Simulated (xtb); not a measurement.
# GFN0-xTB run of C2H10GeNSi+ (SMILES [GeH3][CH]1C[NH2+][SiH2]1)

What is the energy change on altering one bond length of C2H10GeNSi+ at GFN0-xTB? 

The calculation is run with xtb 6.7.1.

3 further runs of the same task are left out: 3 set aside as unsound or not needed.

### 1 The system as given

C2H10GeNSi+ has 15 atoms, charge +1, and is taken as a singlet. SMILES: `[GeH3][CH]1C[NH2+][SiH2]1`. The shape comes from GFN2-xTB, which is rough for such elements, and wasn't checked as a minimum.

Bond lengths: Ge1–C2 2.016 Å, C2–C3 1.537 Å, C3–N4 1.493 Å, C2–Si5 1.899 Å, N4–Si5 1.933 Å, Ge1–H6 1.486 Å, Ge1–H7 1.489 Å, Ge1–H8 1.495 Å, C2–H9 1.090 Å, C3–H10 1.089 Å, C3–H11 1.091 Å, N4–H12 1.019 Å, N4–H13 1.019 Å, Si5–H14 1.457 Å, Si5–H15 1.455 Å. Some angles: Ge1–C2–C3 113.7°, Ge1–C2–Si5 117.8°, C3–C2–Si5 92.0°, C2–C3–N4 100.8°, C3–N4–Si5 92.1°, C2–Si5–N4 75.1°, Ge1–C2–H9 107.3°, C3–C2–H9 112.1°, Si5–C2–H9 113.4°, C2–Ge1–H6 109.0°.

### 2 Energy and gradient at GFN0-xTB

coord reads:

```
$coord
     -1.196177739627     -3.657111379943      1.590469095530  ge
      0.753263730537     -0.408294226487      1.187239335057  c
      1.735713445469      0.037813419754     -1.509437639306  c
      0.435544077204      2.458892736102     -2.150980761355  n
     -1.101653638873      2.663833534317      1.156342312920  si
     -2.343052524662     -3.722117958630      4.152881028739  h
      0.595509393653     -5.784130414038      1.164127984553  h
     -3.183716088463     -3.651291023479     -0.417270425579  h
      2.275419226662     -0.432274851008      2.573788084479  h
      3.779679016386      0.257324006390     -1.595779225940  h
      1.186426752824     -1.449514423894     -2.827597200278  h
     -0.765187902383      2.266915459101     -3.644714776566  h
      1.669006113269      3.855211369588     -2.637282882266  h
     -3.808251675391      2.641194615344      0.655999526903  h
     -0.032522186605      4.923549136884      2.302196645848  h
$end
```

Command:

```console
$ xtb coord --grad --gfn 0 --json -c 1 | tee coord.out
```

What it wrote:

```text
* xtb version 6.7.1
[...]
          :  # basis functions                  52          :
[...]
          :  # electrons                        30          :
[...]
 Zeroth order Hamiltonian       ...        0 min,  0.001 sec (  9.830%)
[...]
         ::                     SUMMARY                     ::
         :::::::::::::::::::::::::::::::::::::::::::::::::::::
         :: total energy             -14.943243518415 Eh    ::
         :: gradient norm              0.038031266276 Eh/a0 ::
         :: HOMO-LUMO gap              4.431418149644 eV    ::
         ::.................................................::
         :: H0 energy                -16.275205659335 Eh    ::
         :: repulsion energy           0.190236306381 Eh    ::
         :: electrostat energy         1.158106621069 Eh    ::
         :: -> Gsolv                   0.000000000000 Eh    ::
         ::    -> Gsasa                0.000000000000 Eh    ::
         ::    -> Gshift               0.000000000000 Eh    ::
         :: dispersion energy         -0.003964084744 Eh    ::
         :: short-range corr.         -0.012416701786 Eh    ::
         :: add. restraining           0.000000000000 Eh    ::
         :: total charge               1.000000000000 e     ::
         :::::::::::::::::::::::::::::::::::::::::::::::::::::
[...]
        15        2.0000           -0.4291410             -11.6775 (HOMO)
        16                         -0.2662894              -7.2461 (LUMO)
[...]
     #   Z          covCN         q      C6AA      α(0)
     1  32 ge       3.733     0.640   173.683    23.504
     2   6 c        3.666    -0.475    35.342     8.621
     3   6 c        4.031     0.238    18.914     6.255
     4   7 n        3.434    -1.061    53.706    10.973
     5  14 si       3.830     0.617   133.146    21.304
     6   1 h        0.941    -0.039     3.829     3.059
     7   1 h        0.940    -0.035     3.736     3.022
     8   1 h        0.939    -0.044     3.940     3.103
     9   1 h        0.925     0.194     1.130     1.662
    10   1 h        0.925     0.108     1.717     2.049
    11   1 h        0.924     0.081     1.973     2.197
    12   1 h        0.860     0.391     0.497     1.104
    13   1 h        0.860     0.399     0.481     1.087
    14   1 h        0.920    -0.014     3.313     2.846
[...]
          | TOTAL ENERGY              -14.943243518415 Eh   |
          | GRADIENT NORM               0.038031266276 Eh/α |
          | HOMO-LUMO GAP               4.431418149644 eV   |
           -------------------------------------------------
[...]
```

Standard error:

```text
normal termination of xtb
```

Wall time 0.042 s (1 thread of Intel Xeon Platinum 8259CL at 2.50GHz (Skylake/Cascade Lake), shared host).

### 3 The distorted shape

in.coord reads:

```
$coord angs
    -0.3152720    -1.8844620     1.2368880  Ge
     0.7163280    -0.1652620     1.0235080  C
     1.2362180     0.0708080    -0.4035120  C
     0.5481980     1.3519880    -0.7430020  N
    -0.2652520     1.4604380     1.0071580  Si
    -0.9221720    -1.9188620     2.5928580  H
     0.6328480    -3.0100320     1.0112780  H
    -1.3670320    -1.8813820     0.1744380  H
     1.5218180    -0.1779520     1.7572380  H
     2.3178380     0.1869680    -0.4492020  H
     0.9455480    -0.7162520    -1.1010520  H
    -0.4049200     1.1996000    -1.9287000  H
     1.2009180     2.0908880    -1.0003420  H
    -1.6975220     1.4484580     0.7423880  H
     0.3005080     2.6562280     1.6135180  H
$end
```

Command:

```console
$ xtb in.coord --gfn 0 --grad --chrg 1 | tee out.txt
```

What it wrote:

```text
* xtb version 6.7.1
[...]
          :  # basis functions                  52          :
[...]
          :  # electrons                        30          :
[...]
 Zeroth order Hamiltonian       ...        0 min,  0.001 sec (  9.738%)
[...]
         ::                     SUMMARY                     ::
         :::::::::::::::::::::::::::::::::::::::::::::::::::::
         :: total energy             -14.875548201299 Eh    ::
         :: gradient norm              0.111581485803 Eh/a0 ::
         :: HOMO-LUMO gap              3.084976077181 eV    ::
         ::.................................................::
         :: H0 energy                -16.180120211500 Eh    ::
         :: repulsion energy           0.171092492386 Eh    ::
         :: electrostat energy         1.150483226264 Eh    ::
         :: -> Gsolv                   0.000000000000 Eh    ::
         ::    -> Gsasa                0.000000000000 Eh    ::
         ::    -> Gshift               0.000000000000 Eh    ::
         :: dispersion energy         -0.004112606172 Eh    ::
         :: short-range corr.         -0.012891102277 Eh    ::
         :: add. restraining           0.000000000000 Eh    ::
         :: total charge               1.000000000000 e     ::
         :::::::::::::::::::::::::::::::::::::::::::::::::::::
[...]
        15        2.0000           -0.4297692             -11.6946 (HOMO)
        16                         -0.3163984              -8.6096 (LUMO)
[...]
     #   Z          covCN         q      C6AA      α(0)
     1  32 Ge       3.733     0.641   173.667    23.503
     2   6 C        3.666    -0.491    35.840     8.681
     3   6 C        4.031     0.298    18.034     6.108
     4   7 N        2.673    -1.008    50.963    10.688
     5  14 Si       3.830     0.626   132.865    21.282
     6   1 H        0.941    -0.039     3.823     3.057
     7   1 H        0.940    -0.035     3.745     3.025
     8   1 H        0.939    -0.043     3.911     3.092
     9   1 H        0.925     0.194     1.128     1.661
    10   1 H        0.925     0.089     1.887     2.148
    11   1 H        0.924     0.076     2.017     2.221
    12   1 H        0.099     0.266     2.028     2.603
    13   1 H        0.860     0.433     0.424     1.019
    14   1 H        0.920    -0.009     3.211     2.802
[...]
          | TOTAL ENERGY              -14.875548201299 Eh   |
          | GRADIENT NORM               0.111581485803 Eh/α |
          | HOMO-LUMO GAP               3.084976077181 eV   |
           -------------------------------------------------
[...]
```

Standard error:

```text
normal termination of xtb
```

Wall time 0.042 s (1 thread of Intel Xeon Platinum 8259CL at 2.50GHz (Skylake/Cascade Lake), shared host).

### 4 What came out

At GFN0-xTB:

| quantity | value |
| --- | --- |
| first shape: total energy | -14.94324 Eh |
| first shape: HOMO energy | -11.68 eV |
| first shape: LUMO energy | -7.25 eV |
| first shape: HOMO–LUMO gap | 4.43 eV |
| first shape: dispersion energy | -10.41 kJ/mol |
| first shape: largest force on an atom | 1.212 eV/Å |
| first shape: mean polarisability (D4 model) | 93.5 bohr³ |
| distorted shape: total energy | -14.87555 Eh |
| distorted shape: HOMO energy | -11.69 eV |
| distorted shape: LUMO energy | -8.61 eV |
| distorted shape: HOMO–LUMO gap | 3.08 eV |
| distorted shape: dispersion energy | -10.80 kJ/mol |
| distorted shape: largest force on an atom | 4.313 eV/Å |
| distorted shape: mean polarisability (D4 model) | 94.6 bohr³ |
| energy change with the N4–H12 bond stretched from 1.019 to 1.529 Å | 1.842 eV |

With the N4–H12 bond stretched from 1.019 to 1.529 Å the energy rises by 1.84 eV (42 kcal/mol). The first shape isn't relaxed at this level, so the change isn't measured from a minimum. The largest force (first shape) is 1.21 eV/Å: the shape isn't a stationary point for this species at this level.
